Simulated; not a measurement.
# C2H9NSi2: inputs that go wrong

Aim: try 3 inputs for C2H9NSi2 as typed, read how each ends, and find what has to change.

The runs use an electronic-structure code, Gaussian basis; the settings change from run to run.

**1. The relaxed structure**

The structure was relaxed beforehand with PBE0-D4 in a triple-zeta def2 set.

SMILES `C=C[SiH2]N[SiH3]`, 14 atoms, charge 0, spin multiplicity 1.

Atoms are counted from 1 here; the program's logs count them from 0.

Bond lengths: C1–C2 1.331 Å, C1–H6 1.087 Å, C1–H7 1.087 Å, C2–Si3 1.858 Å, C2–H8 1.089 Å, Si3–N4 1.727 Å, Si3–H9 1.486 Å, Si3–H10 1.491 Å, N4–Si5 1.725 Å, N4–H11 1.011 Å, Si5–H12 1.483 Å, Si5–H13 1.489 Å, Si5–H14 1.490 Å. Angles: C2–C1–H6 121.4°, C2–C1–H7 122.5°, H6–C1–H7 116.1°, C1–C2–Si3 122.3°, C1–C2–H8 118.3°, Si3–C2–H8 119.4°, C2–Si3–N4 111.8°, C2–Si3–H9 111.5°, C2–Si3–H10 106.0°, N4–Si3–H9 105.8°, N4–Si3–H10 112.3°, H9–Si3–H10 109.5°, Si3–N4–Si5 129.5°, Si3–N4–H11 115.0°, Si5–N4–H11 115.5°, N4–Si5–H12 107.6°, N4–Si5–H13 111.4°, N4–Si5–H14 112.3° and more.

**2. Try 1**

in.yaml

```yaml
crystal:
  periodic: [false, false, false]
  atoms:
    - {symbol: C, position_ang: [-2.888223, -0.554073, -0.062069]}
    - {symbol: C, position_ang: [-1.746831, -0.111691, -0.584186]}
    - {symbol: Si, position_ang: [-0.093441, -0.779612, -0.063337]}
    - {symbol: N, position_ang: [0.923782, 0.456753, 0.584172]}
    - {symbol: Si, position_ang: [2.526514, 0.905919, 0.132734]}
    - {symbol: H, position_ang: [-2.899942, -1.333158, 0.696124]}
    - {symbol: H, position_ang: [-3.857727, -0.167278, -0.364746]}
    - {symbol: H, position_ang: [-1.793737, 0.672795, -1.338710]}
    - {symbol: H, position_ang: [0.650622, -1.352170, -1.215293]}
    - {symbol: H, position_ang: [-0.379719, -1.855313, 0.929216]}
    - {symbol: H, position_ang: [0.524722, 0.980090, 1.352104]}
    - {symbol: H, position_ang: [2.907658, 0.084117, -1.042049]}
    - {symbol: H, position_ang: [2.605706, 2.349672, -0.224817]}
    - {symbol: H, position_ang: [3.507517, 0.674748, 1.229755]}
basis:
  gaussian: {orbitals: aug-cc-pVDZ}
magnetization: {spin_polarized: true, initial_magnetization: 1}
hamiltonian: {xc: {name: B2GP-PLYP}, pseudopotentials: {relativity: scalar}}
output: {forces: true}
```

Command:

```
dft run in.yaml --threads 4 --pin off --events-out ev --progress --plain --max-ram 10444MiB
```

Output:

```text
Error: a molecule whose nuclei and cores have a total charge of 56 cannot have a net charge of 0 together with 1 unpaired electrons
```

Wall time 0.05 s (4 threads of Arm Neoverse V2, shared host).

Diagnosis: The program refused the input. The number of unpaired electrons doesn't fit the electron count. Fix: make charge and initial_magnetization agree: an even electron count takes an even number of unpaired electrons.

**3. Try 2**

in.yaml

```yaml
crystal:
  periodic: [false, false, false]
  atoms:
    - {symbol: C, position_ang: [-2.888223, -0.554073, -0.062069]}
    - {symbol: C, position_ang: [-1.746831, -0.111691, -0.584186]}
    - {symbol: Si, position_ang: [-0.093441, -0.779612, -0.063337]}
    - {symbol: N, position_ang: [0.923782, 0.456753, 0.584172]}
    - {symbol: Si, position_ang: [2.526514, 0.905919, 0.132734]}
    - {symbol: H, position_ang: [-2.899942, -1.333158, 0.696124]}
    - {symbol: H, position_ang: [-3.857727, -0.167278, -0.364746]}
    - {symbol: H, position_ang: [-1.793737, 0.672795, -1.338710]}
    - {symbol: H, position_ang: [0.650622, -1.352170, -1.215293]}
    - {symbol: H, position_ang: [-0.379719, -1.855313, 0.929216]}
    - {symbol: H, position_ang: [0.524722, 0.980090, 1.352104]}
    - {symbol: H, position_ang: [2.907658, 0.084117, -1.042049]}
    - {symbol: H, position_ang: [2.605706, 2.349672, -0.224817]}
    - {symbol: H, position_ang: [3.507517, 0.674748, 1.229755]}
basis:
  gaussian: {orbitals: def2-mTZVPP}
hamiltonian: {xc: {name: wPBEh}, pseudopotentials: {relativity: scalar}}
accuracy: high
kpoints: {mp_grid: {grid: [2, 2, 2]}}
```

Launched as before.

Output:

```text
Error: invalid value for `basis.gaussian`: such a run doesn't read kpoints; remove what it names
```

Run time: 0.05 s. Hardware: 4 threads of Arm Neoverse V2, shared host.

What is wrong: Refused before any calculation. The input holds a key that doesn't belong there. 

**4. Try 3**

in.yaml

```yaml
crystal:
  periodic: [true, true, true]
  atoms:
    - {symbol: C, position_ang: [-2.888223, -0.554073, -0.062069]}
    - {symbol: C, position_ang: [-1.746831, -0.111691, -0.584186]}
    - {symbol: Si, position_ang: [-0.093441, -0.779612, -0.063337]}
    - {symbol: N, position_ang: [0.923782, 0.456753, 0.584172]}
    - {symbol: Si, position_ang: [2.526514, 0.905919, 0.132734]}
    - {symbol: H, position_ang: [-2.899942, -1.333158, 0.696124]}
    - {symbol: H, position_ang: [-3.857727, -0.167278, -0.364746]}
    - {symbol: H, position_ang: [-1.793737, 0.672795, -1.338710]}
    - {symbol: H, position_ang: [0.650622, -1.352170, -1.215293]}
    - {symbol: H, position_ang: [-0.379719, -1.855313, 0.929216]}
    - {symbol: H, position_ang: [0.524722, 0.980090, 1.352104]}
    - {symbol: H, position_ang: [2.907658, 0.084117, -1.042049]}
    - {symbol: H, position_ang: [2.605706, 2.349672, -0.224817]}
    - {symbol: H, position_ang: [3.507517, 0.674748, 1.229755]}
basis:
  gaussian: {orbitals: pcseg-2, fitting: {mean_field: def2-universal-jkfit}}
hamiltonian: {xc: {name: B2PLYP}}
output: {forces: true}
```

The command is unchanged.

Output:

```text
Error: YAML parse error: error: line 2 column 3: crystal: missing field `lattice` (a structure is typed as `lattice` and `atoms`, a molecule's as `atoms` in Å alone, or read from a run's directory, `checkpoint`)
 --> <input>:2:3
  |
1 | crystal:
2 |   periodic: [true, true, true]
  |   ^ crystal: missing field `lattice` (a structure is typed as `lattice` and `atoms`, a molecule's as `atoms` in Å alone, or read from a run's directory, `checkpoint`)
3 |   atoms:
4 |     - {symbol: C, position_ang: [-2.888223, -0.554073, -0.062069]}
  |
```

It took 0.05 s on 4 threads of Arm Neoverse V2, shared host.

What is wrong: The program refused the input. The molecule is marked periodic without a cell. Cure: set periodic to false, or give a lattice.

**5. How the tries ended**

| try | level | ended | cause | time |
| --- | --- | --- | --- | --- |
| 1 | B2GP-PLYP/aug-cc-pVDZ | refused | the number of unpaired electrons doesn't fit the electron count | 0.05 s |
| 2 | wPBEh/def2-mTZVPP | refused | the input holds a key that doesn't belong there | 0.05 s |
| 3 | B2PLYP/pcseg-2 | refused | the molecule is marked periodic without a cell | 0.05 s |

**Reading.** 3 refused. A refusal costs next to no computing time.
